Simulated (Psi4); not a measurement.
# HfCl4 (SMILES [Cl][Hf]([Cl])([Cl])[Cl]): wB97X-V/def2-SVP (core potential)

What is the vertical singlet–triplet gap of HfCl4 at wB97X-V/def2-SVP (core potential)? 

The results are computed with Psi4 1.11.

1 further run of the same task is left out (set aside as unsound or not needed). Runs told in other sessions of the task aren't counted.

### 1 Starting point

HfCl4 has 5 atoms, charge 0, and is taken as a singlet. As SMILES, `[Cl][Hf]([Cl])([Cl])[Cl]`. The shape is that of a PBE0-D4/def2-TZVP optimisation.

Bond lengths: Cl1–Hf2 2.318 Å, Hf2–Cl3 2.318 Å, Hf2–Cl4 2.318 Å, Hf2–Cl5 2.318 Å. Angles: Cl1–Hf2–Cl3 109.5°, Cl1–Hf2–Cl4 109.5°, Cl1–Hf2–Cl5 109.5°, Cl3–Hf2–Cl4 109.5°, Cl3–Hf2–Cl5 109.5°, Cl4–Hf2–Cl5 109.5°.

### 2 A single-point energy at wB97X-V/def2-SVP (core potential)

File cl4hf.py:

```python
import psi4

psi4.set_memory('2200 MB')
psi4.set_num_threads(1)
psi4.core.set_output_file('cl4hf.out', False)

molecule = psi4.geometry("""
0 1
Cl    -0.09433513    -0.41294295     4.35969266
Hf     0.00022677    -0.00005669     0.00005669
Cl     2.84641887    -2.87570963    -1.67815239
Cl    -3.99146062    -0.77786796    -1.62658176
Cl     1.23915011     4.06657724    -1.05501520
units bohr
symmetry c1
""")

options = {'basis': 'def2-SVP', 'puream': True, 'e_convergence': 1e-09, 'd_convergence': 1e-08, 'scf_type': 'pk', 'dft_radial_points': 99, 'dft_spherical_points': 590}
psi4.set_options(options)

result = psi4.energy('WB97X-V')
print(f'total energy {result:.8f} hartree = {result * 27.211386:.5f} eV')
for k, v in sorted(psi4.core.scalar_variables().items()):
    print(f'{k:45s} {v:18.10f}')
```

Launch:

```sh
$ python cl4hf.py
```

cl4hf.out:

```text
[...]
    !!!  WARNING: ECP capability is in beta. Please check occupations closely.  !!!
[...]
  Running in c1 symmetry.
[...]
  Nuclear repulsion =  428.719924223727617
[...]
  Multiplicity = 1
[...]
  Nalpha       = 40
  Nbeta        = 40
[...]
    Number of basis functions: 104
[...]
   @RKS iter   1: -1888.14990967325866   -3.80541e-01   4.05381e-03 ADIIS/DIIS
[...]
   @RKS iter  11: -1888.26850736144070   -2.09184e-11   9.06407e-09 DIIS
[...]
    Orbital Energies [Eh]
    ---------------------
    Doubly Occupied:
       1A   -101.513480     2A   -101.513443     3A   -101.513439
       4A   -101.513432     5A     -9.578973     6A     -9.578957
       7A     -9.578953     8A     -9.578945     9A     -7.335851
      10A     -7.335837    11A     -7.335834    12A     -7.335823
      13A     -7.333368    14A     -7.333367    15A     -7.333352
      16A     -7.333349    17A     -7.333346    18A     -7.333336
      19A     -7.333331    20A     -7.333330    21A     -2.700693
      22A     -1.535696    23A     -1.535693    24A     -1.535691
      25A     -0.967643    26A     -0.951449    27A     -0.951443
      28A     -0.951435    29A     -0.527199    30A     -0.504150
      31A     -0.504143    32A     -0.504139    33A     -0.491308
      34A     -0.491307    35A     -0.469498    36A     -0.469494
[...]
  @RKS Final Energy: -1888.26850736144070
   => Energetics <=
    Nuclear Repulsion Energy =            428.7199242237276167
    One-Electron Energy =               -3474.9994485197175891
    Two-Electron Energy =                1246.7971404852885371
    DFT Exchange-Correlation Energy =     -89.1084292050623077
    Empirical Dispersion Energy =           0.0000000000000000
    VV10 Nonlocal Energy =                  0.3223056543231140
    Total Energy =                      -1888.2685073614406974
[...]
 Multipole Moments:
 ------------------------------------------------------------------------------------
     Multipole            Electronic (a.u.)      Nuclear  (a.u.)        Total (a.u.)
 ------------------------------------------------------------------------------------
 L = 1.  Multiply by 2.5417464519 to convert [e a0] to [Debye]
 Dipole X            :          0.0094441           -0.0093576            0.0000865
 Dipole Y            :         -0.0023310            0.0023394            0.0000084
 Dipole Z            :          0.0024316           -0.0023393            0.0000923
 Magnitude           :                                                    0.0001268
[...]
```

The script printed:

```text
total energy -1888.26850736 hartree = -51382.40323 eV
CURRENT ENERGY                                  -1888.2685073614
CURRENT REFERENCE ENERGY                        -1888.2685073614
DD SOLVATION ENERGY                                 0.0000000000
DFT FUNCTIONAL TOTAL ENERGY                     -1888.2685073614
DFT TOTAL ENERGY                                -1888.2685073614
DFT VV10 ENERGY                                     0.3223056543
DFT XC ENERGY                                     -89.1084292051
GRID ELECTRONS ALPHA                               39.9999995319
GRID ELECTRONS BETA                                39.9999995319
GRID ELECTRONS TOTAL                               79.9999990638
NUCLEAR REPULSION ENERGY                          428.7199242237
ONE-ELECTRON ENERGY                             -3474.9994485197
PCM POLARIZATION ENERGY                             0.0000000000
PE ENERGY                                           0.0000000000
SCF ITERATION ENERGY                            -1888.2685073614
SCF ITERATIONS                                     11.0000000000
SCF TOTAL ENERGY                                -1888.2685073614
TWO-ELECTRON ENERGY                              1246.7971404853
XC GRID RADIAL POINTS                              99.0000000000
XC GRID SPHERICAL POINTS                          590.0000000000
XC GRID TOTAL POINTS                           278606.0000000000
```

Run time: 53 s. Hardware: 1 thread of Intel Xeon Platinum 8375C at 2.90GHz (Ice Lake), shared host; peak memory 1.1 GiB.

### 3 The triplet at the same level

File job.inp:

```
memory 2.2 GB

molecule {
  0 3
  Cl
  Hf 1 R2
  Cl 2 R3 1 A3
  Cl 2 R4 1 A4 3 D4
  Cl 2 R5 4 A5 1 D5

  R2 = 2.317883
  R3 = 2.317928
  A3 = 109.48009
  R4 = 2.317803
  A4 = 109.46452
  D4 = 119.9989
  R5 = 2.31787
  A5 = 109.46243
  D5 = -119.99322
  units angstrom
  symmetry c1
}

set {
  reference uks
  puream true
  e_convergence 1e-09
  d_convergence 1e-08
  scf_type pk
  dft_radial_points 99
  dft_spherical_points 590
  maxiter 100
}

energy_value, wavefunction = energy("wb97x-v/def2-SVP", return_wfn=True)
print_variables()
```

Launch:

```sh
$ psi4 job.inp job.out -n 1
```

job.out:

```text
[...]
    !!!  WARNING: ECP capability is in beta. Please check occupations closely.  !!!
[...]
  Running in c1 symmetry.
[...]
  Nuclear repulsion =  428.719907773891975
[...]
  Multiplicity = 3
[...]
  Nalpha       = 41
  Nbeta        = 39
[...]
    Number of basis functions: 104
[...]
   @UKS iter   1: -1887.95188292684679   -1.98121e-01   3.12431e-03 ADIIS/DIIS
[...]
   @UKS iter  61: -1888.02799881997453   -3.79714e-11   8.68425e-09 DIIS
[...]
   @S^2 Observed:                2.007560818E+00
[...]
    Orbital Energies [Eh]
    ---------------------
    Alpha Occupied:
       1A   -101.558135     2A   -101.558109     3A   -101.483425
       4A   -101.483391     5A     -9.622662     6A     -9.622646
       7A     -9.548804     8A     -9.548775     9A     -7.385531
      10A     -7.385505    11A     -7.376453    12A     -7.376438
      13A     -7.374696    14A     -7.374680    15A     -7.305027
      16A     -7.305003    17A     -7.304789    18A     -7.304758
      19A     -7.302786    20A     -7.302751    21A     -2.610202
      22A     -1.462798    23A     -1.459615    24A     -1.455048
      25A     -1.001366    26A     -0.992930    27A     -0.929438
      28A     -0.922082    29A     -0.543835    30A     -0.534574
      31A     -0.520714    32A     -0.515027    33A     -0.503905
      34A     -0.501256    35A     -0.478801    36A     -0.462123
[...]
  @UKS Final Energy: -1888.02799881997453
   => Energetics <=
    Nuclear Repulsion Energy =            428.7199077738919755
    One-Electron Energy =               -3475.3693999877505121
    Two-Electron Energy =                1247.4491949051755455
    DFT Exchange-Correlation Energy =     -89.1498900926870732
    Empirical Dispersion Energy =           0.0000000000000000
    VV10 Nonlocal Energy =                  0.3221885813953881
    Total Energy =                      -1888.0279988199745276
  UHF NO Occupations:
  HONO-2 :   39  A 1.9973369
  HONO-1 :   40  A 1.0000000
[...]
 Multipole Moments:
 ------------------------------------------------------------------------------------
     Multipole            Electronic (a.u.)      Nuclear  (a.u.)        Total (a.u.)
 ------------------------------------------------------------------------------------
 L = 1.  Multiply by 2.5417464519 to convert [e a0] to [Debye]
 Dipole X            :         -0.7102364            0.0054444           -0.7047920
 Dipole Y            :         -0.4150316            0.0079550           -0.4070766
 Dipole Z            :          0.5734651            0.0023538            0.5758188
 Magnitude           :                                                    0.9970007
[...]
```

Run time: 4.8 min. Hardware: 1 thread of Intel Xeon Platinum 8375C at 2.90GHz (Ice Lake), shared host; peak memory 1.1 GiB.

### 4 Results

At wB97X-V/def2-SVP (core potential):

```
                                        quantity           value
                           singlet: total energy  -1888.26851 Eh
                          singlet: dipole moment          0.00 D
                            singlet: HOMO energy       -12.13 eV
                            singlet: LUMO energy        -0.01 eV
                          singlet: HOMO–LUMO gap        12.12 eV
                           triplet: total energy  -1888.02800 Eh
                          triplet: dipole moment          2.53 D
     triplet: HOMO energy (highest over α and β)        -5.99 eV
                                   triplet: ⟨S²⟩           2.008
vertical energy of the triplet above the singlet        6.545 eV
```

**Reading.** At this shape the triplet lies 6.54 eV (631 kJ/mol) above the singlet.
